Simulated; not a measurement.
# NaZnH3O3 (NaZnH3O3 with H2O): the cost of one run

Method: DFT PBE+D3(BJ), scalar-relativistic, plane waves, PAW.

8 further runs of the same task are left out: 8 set aside as unsound or not needed.

**1. Starting point**

The structure is triclinic, space group P-1 (No. 2). The conventional cell has a = 3.358 Å, b = 8.042 Å, c = 11.176 Å, α = 84.59°, β = 81.48°, γ = 86.34°. Na (site symmetry 1) is surrounded by 6 O at 2.32 to 2.52 Å. Zn (site symmetry 1) has 4 O at 1.98 to 2.00 Å as nearest neighbours. H (site symmetry 1) is surrounded by 1 O at 0.99 Å. H (site symmetry 1) is surrounded by 1 O at 0.97 Å. H (site symmetry 1) has 1 O at 1.00 Å as nearest neighbours. Only part of the 17 independent sites is listed.

Structure file:

```cif
data_structure
_symmetry_space_group_name_H-M 'P-1'
_symmetry_Int_Tables_number 2
_cell_length_a 3.3575
_cell_length_b 8.0424
_cell_length_c 11.1761
_cell_angle_alpha 84.588
_cell_angle_beta 81.479
_cell_angle_gamma 86.341
_cell_volume 296.74
loop_
_atom_site_label
_atom_site_type_symbol
_atom_site_symmetry_multiplicity
_atom_site_Wyckoff_symbol
_atom_site_fract_x
_atom_site_fract_y
_atom_site_fract_z
_atom_site_occupancy
Na1 Na 2 i 0.44124 0.79031 0.27516 1
Zn1 Zn 2 i 0.11740 0.41412 0.17076 1
H1 H 2 i 0.65018 0.61581 0.07255 1
H2 H 2 i 0.49123 0.19203 0.06119 1
H3 H 2 i 0.74206 0.31249 0.36407 1
H4 H 2 i 0.94033 0.54282 0.38952 1
H5 H 2 i 0.91282 0.66787 0.49061 1
H6 H 2 i 0.04999 0.02191 0.11696 1
H7 H 2 i 0.92787 0.85829 0.06412 1
H8 H 2 i 0.73837 0.85509 0.63449 1
H9 H 2 i 0.37788 0.96076 0.58222 1
O1 O 2 i 0.60840 0.54417 0.14985 1
O2 O 2 i 0.21121 0.23171 0.06088 1
O3 O 2 i 0.02522 0.33832 0.34824 1
O4 O 2 i 0.89225 0.66319 0.40391 1
O5 O 2 i 0.99593 0.90232 0.13823 1
O6 O 2 i 0.61578 0.97054 0.62091 1
```

It goes back to an entry of the Materials Project, which need not be the stable form.

It is the result of an earlier relaxation at this level (volume 8.73 Å³/atom; gap on the mesh: 3.66 eV).

Reference energy of this cell: -16717.2477 eV (34 atoms, 6×4×2 mesh, zero smearing).

**2. Next: all H2O taken out**

What is left holds 2 Na, 2 Zn, 6 H, 6 O; the cell stays neutral.

The cell holds 2 Na, 2 Zn, 6 H, 6 O: a = 3.358 Å, b = 8.042 Å, c = 11.183 Å, α = 94.31°, β = 98.75°, γ = 93.66°.

**3. Nothing relaxed**

input.yaml

```yaml
crystal:
  lattice:
    - [3.3571240753, -0.0431811059, -0.0264166914]
    - [-0.4101412237, 8.0319648097, -0.0143969991]
    - [-1.6265182825, -0.9041989325, 11.0270262388]
  atoms:
    - { symbol: Na, position: [0.2836014286, 0.7903112754, 0.7248366978] }
    - { symbol: Na, position: [0.7163985714, 0.2096887246, 0.2751633022] }
    - { symbol: Zn, position: [0.7118443835, 0.4141242226, 0.8292434414] }
    - { symbol: Zn, position: [0.2881556165, 0.5858757774, 0.1707565586] }
    - { symbol: H, position: [0.2772722806, 0.6158118682, 0.927452837] }
    - { symbol: H, position: [0.7227277194, 0.3841881318, 0.072547163] }
    - { symbol: H, position: [0.4475880251, 0.1920323491, 0.9388133118] }
    - { symbol: H, position: [0.5524119749, 0.8079676509, 0.0611866882] }
    - { symbol: H, position: [0.8938709854, 0.3124925397, 0.6359285323] }
    - { symbol: H, position: [0.1061290146, 0.6875074603, 0.3640714677] }
    - { symbol: O, position: [0.2417457896, 0.5441719326, 0.8501478464] }
    - { symbol: O, position: [0.7582542104, 0.4558280674, 0.1498521536] }
    - { symbol: O, position: [0.7279140996, 0.2317051934, 0.9391193489] }
    - { symbol: O, position: [0.2720859004, 0.7682948066, 0.0608806511] }
    - { symbol: O, position: [0.6265387167, 0.3383160323, 0.6517590601] }
    - { symbol: O, position: [0.3734612833, 0.6616839677, 0.3482409399] }
basis:
  ecutwfc: 420
kpoints:
  mp_grid: { grid: [6, 4, 2] }
hamiltonian:
  xc: pbe
  dispersion: d3bj
scf:
  occupations: { method: gaussian, width: 0.02 }
output:
  forces: true
  stress: true
  eigenvalues: true
```

Started as:

```bash
dft run input.yaml --threads 8 --pin off --max-ram 16384MiB --backend cpu --events-out ev --progress --plain --runs-dir out
```

What time and memory should one allow on 8 threads of Arm Neoverse V2, shared host?

About 4.1 s, with a peak of 1.2 GiB.
